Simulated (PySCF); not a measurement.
# C11H9N: NMR shifts at several levels of theory

How much do the NMR shifts of C11H9N (`c1ccc(-c2ccccn2)cc1`) depend on the level of theory, and what does each level cost?

Computed with PySCF 2.14.0, with density-fitted response routines of our own, on a single molecule in the gas phase. Atoms are numbered from 0 throughout.

## 1. Starting geometry

21 atoms, charge 0, multiplicity 1; geometry from: GFN2-xTB.

Bonds of the start (Å): C0–C1 1.38, C1–C2 1.38, C2–C3 1.39, C3–C4 1.47, C4–C5 1.40, C5–C6 1.38, C6–C7 1.39, C7–C8 1.39, C8–N9 1.32, C3–C10 1.39, C10–C11 1.38, C11–C0 1.39, N9–C4 1.33, C0–H12 1.08, C1–H13 1.08, C2–H14 1.08, C5–H15 1.08, C6–H16 1.08, C7–H17 1.08, C8–H18 1.08, C10–H19 1.08, C11–H20 1.08.

## 2. Optimising the geometry at PBE0-D3(BJ)/def2-SVP

Job settings and geometry (Å):

```
{"job": {"xc": "PBE0", "basis": "def2-SVP", "d3": "d3bj", "grid": 1, "kind": "geom"}, "charge": 0, "multiplicity": 1}
C      3.463270    -0.497130    -0.227150
C      2.963670     0.356800     0.741960
C      1.600900     0.561030     0.855190
C      0.718770    -0.084380    -0.007920
C     -0.734380     0.115440     0.085670
C     -1.368450     0.377580     1.302390
C     -2.740130     0.552120     1.318070
C     -3.441980     0.466480     0.125660
C     -2.725170     0.190950    -1.029110
N     -1.419240     0.015380    -1.052290
C      1.231250    -0.928910    -0.990870
C      2.592940    -1.137970    -1.094260
H      4.528470    -0.656960    -0.309250
H      3.639570     0.869030     1.411350
H      1.224150     1.245810     1.601050
H     -0.800170     0.420990     2.218540
H     -3.255980     0.749440     2.247370
H     -4.511660     0.601900     0.094010
H     -3.221170     0.106850    -1.988090
H      0.541900    -1.416590    -1.662540
H      2.979790    -1.800810    -1.854360
```

Output:

```text
step   0  E = -478.45700504  max force = 0.009404
step   1  E = -478.45910464  max force = 0.002322
step   2  E = -478.45909599  max force = 0.003327
step   3  E = -478.45940446  max force = 0.001470
step   4  E = -478.45949106  max force = 0.001358
step   5  E = -478.45957696  max force = 0.000853
step   6  E = -478.45962346  max force = 0.001338
step   7  E = -478.45964143  max force = 0.001089
step   8  E = -478.45963479  max force = 0.001361
step   9  E = -478.45964797  max force = 0.000227
optimisation converged
```

Run time: 5.5 min. Hardware: 8 threads of Intel Xeon at 2.50GHz (Skylake/Cascade Lake), shared host.

The steps of the relaxation:

```
step  energy from step 0 (eV)  largest force component (eV/Å)
   0                   0.0000                          0.4836
   1                  -0.0571                          0.1194
   2                  -0.0569                          0.1711
   3                  -0.0653                          0.0756
   4                  -0.0676                          0.0698
   5                  -0.0700                          0.0439
   6                  -0.0713                          0.0688
   7                  -0.0717                          0.0560
   8                  -0.0716                          0.0700
   9                  -0.0719                          0.0117
```

Distances of close pairs at the start and the end, largest changes first:

```
   bond  before (Å)  after (Å)  change (Å)
  C3–C4       1.470      1.485      +0.015
 C8–H18       1.083      1.097      +0.014
 C7–H17       1.079      1.092      +0.013
C11–H20       1.080      1.093      +0.013
 C0–H12       1.080      1.093      +0.012
 C1–H13       1.080      1.093      +0.012
C10–H19       1.079      1.091      +0.012
 C6–H16       1.081      1.093      +0.012
```

The end geometry stands in the next job.

```
                         at the end point                value
  point group (found at 0.08 Å tolerance)                   C1
rotational constants (GHz, main isotopes)  2.918, 0.570, 0.478
                        dipole moment (D)                 1.74
```

## 3. Nuclear shieldings: PBE0/pcSseg-1

Job settings and geometry (Å):

```
{"job": {"kind": "nmr", "xc": "PBE0", "basis": "pcSseg-1", "pop": false}, "charge": 0, "multiplicity": 1}
C      3.494824    -0.510173    -0.252625
C      2.985781     0.187719     0.841435
C      1.614586     0.393666     0.965126
C      0.724792    -0.093834    -0.002381
C     -0.743749     0.102381     0.096385
C     -1.359255     0.594011     1.258805
C     -2.739175     0.756971     1.280710
C     -3.478359     0.423817     0.149003
C     -2.783193    -0.068275    -0.955073
N     -1.466850    -0.222822    -0.982058
C      1.250572    -0.787013    -1.102362
C      2.619983    -0.995162    -1.224744
H      4.571042    -0.672447    -0.348576
H      3.662189     0.580026     1.604498
H      1.243792     0.956971     1.823312
H     -0.769546     0.835100     2.143406
H     -3.233129     1.137369     2.178183
H     -4.563920     0.535019     0.120260
H     -3.324369    -0.351451    -1.865763
H      0.550865    -1.153498    -1.854767
H      3.009472    -1.541327    -2.087353
```

Level: GIAO PBE0/pcSseg-1 NMR shielding, non-relativistic, gas phase.

Output:

```text
coarse grid: 18592 points
cycle   1  E = -478.5965376743  dE =  2.181e+00  |g| = 4.109e-01  |ddm| = 4.812e+00
cycle   2  E = -478.5954998052  dE =  1.038e-03  |g| = 4.522e-01  |ddm| = 1.291e+00
cycle   3  E = -478.6430936232  dE = -4.759e-02  |g| = 8.824e-02  |ddm| = 5.786e-01
cycle   4  E = -478.6442983862  dE = -1.205e-03  |g| = 4.730e-02  |ddm| = 1.236e-01
cycle   5  E = -478.6448248311  dE = -5.264e-04  |g| = 1.207e-02  |ddm| = 7.734e-02
cycle   6  E = -478.6448621820  dE = -3.735e-05  |g| = 4.006e-03  |ddm| = 1.697e-02
cycle   7  E = -478.6448661593  dE = -3.977e-06  |g| = 6.610e-04  |ddm| = 4.579e-03
final grid: 182632 points
cycle   8  E = -478.7146896108  dE = -4.430e-05  |g| = 7.891e-03  |ddm| = 6.439e-02
cycle   9  E = -478.7146888829  dE =  7.279e-07  |g| = 8.275e-03  |ddm| = 2.213e-02
cycle  10  E = -478.7147061905  dE = -1.731e-05  |g| = 1.540e-03  |ddm| = 1.147e-02
cycle  11  E = -478.7147067498  dE = -5.593e-07  |g| = 4.040e-04  |ddm| = 2.161e-03
cycle  12  E = -478.7147067891  dE = -3.928e-08  |g| = 8.430e-05  |ddm| = 5.211e-04
cycle  13  E = -478.7147067903  dE = -1.249e-09  |g| = 4.178e-05  |ddm| = 1.202e-04
cycle  14  E = -478.7147067907  dE = -4.138e-10  |g| = 1.435e-05  |ddm| = 5.701e-05
converged SCF energy = -478.7147067907

GIAO shielding tensors (ppm)
atom      isotropic    diamagn.    paramagn.     s11        s22        s33       span
  0 C       49.045     254.235    -205.190    -62.208     35.477    173.866    236.074
  1 C       51.183     253.100    -201.917    -59.766     39.646    173.670    233.435
  2 C       55.129     251.697    -196.568    -49.471     39.828    175.032    224.504
  3 C       42.523     258.440    -215.917    -53.631     17.398    163.801    217.433
  4 C       24.701     249.894    -225.193    -75.599      5.871    143.831    219.430
  5 C       62.028     257.633    -195.605    -45.363     53.061    178.386    223.750
  6 C       42.466     251.878    -209.412    -73.054     23.652    176.799    249.853
  7 C       57.560     259.410    -201.850    -54.220     52.780    174.120    228.340
  8 C       29.227     248.085    -218.858    -80.661     26.331    142.012    222.674
  9 N      -80.985     331.583    -412.568   -386.173   -152.149    295.367    681.540
 10 C       50.546     246.905    -196.359    -55.167     25.128    181.677    236.844
 11 C       50.004     254.234    -204.230    -60.649     36.927    173.735    234.384
 12 H       23.786      27.903      -4.117     20.592     24.247     26.519      5.927
 13 H       23.740      29.066      -5.326     20.111     24.286     26.822      6.711
 14 H       23.205      34.127     -10.922     17.976     23.131     28.508     10.531
 15 H       23.308      34.648     -11.340     17.950     22.608     29.365     11.415
 16 H       23.481      29.290      -5.810     20.073     23.611     26.758      6.685
 17 H       24.147      28.614      -4.467     21.573     23.926     26.943      5.370
 18 H       22.434      29.071      -6.637     18.074     22.937     26.291      8.217
 19 H       22.025      32.651     -10.626     16.131     22.516     27.429     11.298
 20 H       23.643      29.046      -5.403     20.026     24.202     26.700      6.674
```

Run time: 93 s. Hardware: 8 threads of Intel Xeon at 2.50GHz (Skylake/Cascade Lake), shared host.

The references, computed at this level on geometries of the same kind, shield at (ppm): ¹H TMS 31.27, ¹³C TMS 184.4, ¹⁵N NH3 265.7. Their shielding less the atom's gives the shift. The references are single molecules in the gas phase, so shifts against H2O, NH3, PH3, H3PO4 or CFCl3 are not on the usual liquid scales and can be off by tens of ppm. Atoms listed in one row are averaged.

```
   atoms                                          environment  σ (ppm)  δ (ppm)  δ scaled to CDCl3
      C4  substituted aromatic carbon next to a ring nitrogen     24.7    159.7              154.6
      C8                  aromatic CH next to a ring nitrogen     29.2    155.2              150.2
      C6                                          aromatic CH     42.5    141.9              137.3
      C3                          substituted aromatic carbon     42.5    141.9              137.3
      C0                                          aromatic CH     49.0    135.4              130.9
 C1, C11                                          aromatic CH     50.6    133.8              129.4
 C2, C10                                          aromatic CH     52.8    131.6              127.3
      C7                                          aromatic CH     57.6    126.8              122.7
      C5                                          aromatic CH     62.0    122.4              118.3
     H18   hydrogen on an aromatic CH next to a ring nitrogen    22.43     8.83               8.59
H14, H19                           hydrogen on an aromatic CH    22.62     8.65               8.42
     H15                           hydrogen on an aromatic CH    23.31     7.96               7.76
     H16                           hydrogen on an aromatic CH    23.48     7.79               7.60
H13, H20                           hydrogen on an aromatic CH    23.69     7.58               7.40
     H12                           hydrogen on an aromatic CH    23.79     7.48               7.31
     H17                           hydrogen on an aromatic CH    24.15     7.12               6.96
      N9                          pyridine-type ring nitrogen    -81.0    346.7                  –
```

The scaled column applies a straight-line fit of computed shieldings to shifts measured in CDCl3 (root-mean-square error 0.21 ppm for H, 2.0 ppm for C).

Ring of atoms C0, C1, C2, C3, C10, C11: NICS(0) -7.3, NICS(1) -10.4, NICS(1)zz -25.7 ppm (means of both faces).

Ring of atoms C4, C5, C6, C7, C8, N9: NICS(0) -5.8, NICS(1) -10.0, NICS(1)zz -24.4 ppm (means of both faces).

## 4. Nuclear shieldings: PBE/pcSseg-1

Settings changed since step 3:

```diff
@@ -1,2 +1,2 @@
-{"job": {"kind": "nmr", "xc": "PBE0", "basis": "pcSseg-1", "pop": false}, "charge": 0, "multiplicity": 1}
+{"job": {"kind": "nmr", "xc": "PBE", "basis": "pcSseg-1", "pop": false}, "charge": 0, "multiplicity": 1}
 C      3.494824    -0.510173    -0.252625
```

Level: GIAO PBE/pcSseg-1 NMR shielding, non-relativistic, gas phase.

Output:

```text
coarse grid: 18592 points
cycle   1  E = -478.4855408490  dE =  1.695e+00  |g| = 5.953e-01  |ddm| = 4.944e+00
cycle   2  E = -478.3997677107  dE =  8.577e-02  |g| = 8.407e-01  |ddm| = 1.946e+00
cycle   3  E = -478.5817387130  dE = -1.820e-01  |g| = 1.489e-01  |ddm| = 1.184e+00
cycle   4  E = -478.5856193557  dE = -3.881e-03  |g| = 7.158e-02  |ddm| = 1.937e-01
cycle   5  E = -478.5868394197  dE = -1.220e-03  |g| = 2.170e-02  |ddm| = 1.242e-01
cycle   6  E = -478.5869575579  dE = -1.181e-04  |g| = 8.579e-03  |ddm| = 2.947e-02
cycle   7  E = -478.5869759630  dE = -1.841e-05  |g| = 2.133e-03  |ddm| = 9.827e-03
cycle   8  E = -478.5869770840  dE = -1.121e-06  |g| = 5.693e-04  |ddm| = 2.952e-03
final grid: 182632 points
cycle   9  E = -478.6833911765  dE = -4.884e-05  |g| = 1.413e-02  |ddm| = 9.090e-02
cycle  10  E = -478.6833389838  dE =  5.219e-05  |g| = 1.997e-02  |ddm| = 4.756e-02
cycle  11  E = -478.6834403200  dE = -1.013e-04  |g| = 4.730e-03  |ddm| = 3.049e-02
cycle  12  E = -478.6834457783  dE = -5.458e-06  |g| = 8.067e-04  |ddm| = 5.781e-03
cycle  13  E = -478.6834458957  dE = -1.174e-07  |g| = 4.034e-04  |ddm| = 1.218e-03
cycle  14  E = -478.6834459432  dE = -4.750e-08  |g| = 5.985e-05  |ddm| = 4.846e-04
cycle  15  E = -478.6834459438  dE = -6.021e-10  |g| = 3.805e-05  |ddm| = 9.127e-05
cycle  16  E = -478.6834459441  dE = -3.679e-10  |g| = 8.626e-06  |ddm| = 4.062e-05
converged SCF energy = -478.6834459441

GIAO shielding tensors (ppm)
atom      isotropic    diamagn.    paramagn.     s11        s22        s33       span
  0 C       47.095     252.990    -205.895    -60.431     34.203    167.513    227.945
  1 C       48.860     252.108    -203.248    -58.476     37.741    167.315    225.791
  2 C       53.407     251.212    -197.804    -47.437     38.369    169.290    216.726
  3 C       39.806     257.729    -217.922    -51.606     12.868    158.158    209.764
  4 C       23.255     250.629    -227.375    -71.091      3.198    137.657    208.747
  5 C       59.694     256.991    -197.297    -44.337     50.218    173.201    217.539
  6 C       41.483     250.774    -209.291    -69.660     23.558    170.551    240.211
  7 C       55.063     257.905    -202.843    -52.997     50.333    167.852    220.849
  8 C       27.408     248.508    -221.100    -76.887     25.132    133.980    210.867
  9 N      -78.171     332.010    -410.181   -378.444   -144.198    288.130    666.573
 10 C       49.101     246.517    -197.416    -53.084     23.700    176.688    229.773
 11 C       47.674     253.262    -205.588    -59.298     35.043    167.276    226.574
 12 H       23.847      27.868      -4.021     20.915     24.039     26.587      5.673
 13 H       23.791      29.053      -5.263     20.427     24.079     26.867      6.440
 14 H       23.272      34.472     -11.200     18.366     22.998     28.453     10.088
 15 H       23.362      34.933     -11.571     18.296     22.464     29.326     11.030
 16 H       23.590      29.354      -5.764     20.397     23.533     26.841      6.444
 17 H       24.244      28.649      -4.405     21.984     23.750     26.998      5.014
 18 H       22.444      29.085      -6.640     18.204     22.826     26.303      8.099
 19 H       22.121      32.979     -10.858     16.558     22.425     27.379     10.820
 20 H       23.696      29.013      -5.317     20.343     23.997     26.747      6.404
```

Run time: 74 s. Hardware: 8 threads of Intel Xeon at 2.50GHz (Skylake/Cascade Lake), shared host.

In short: δ C4 156.8, C8 152.6, C3 140.2, C6 138.5, H18 8.75, H14 8.50 ppm (means over like atoms).

[end of part 1 of 2]
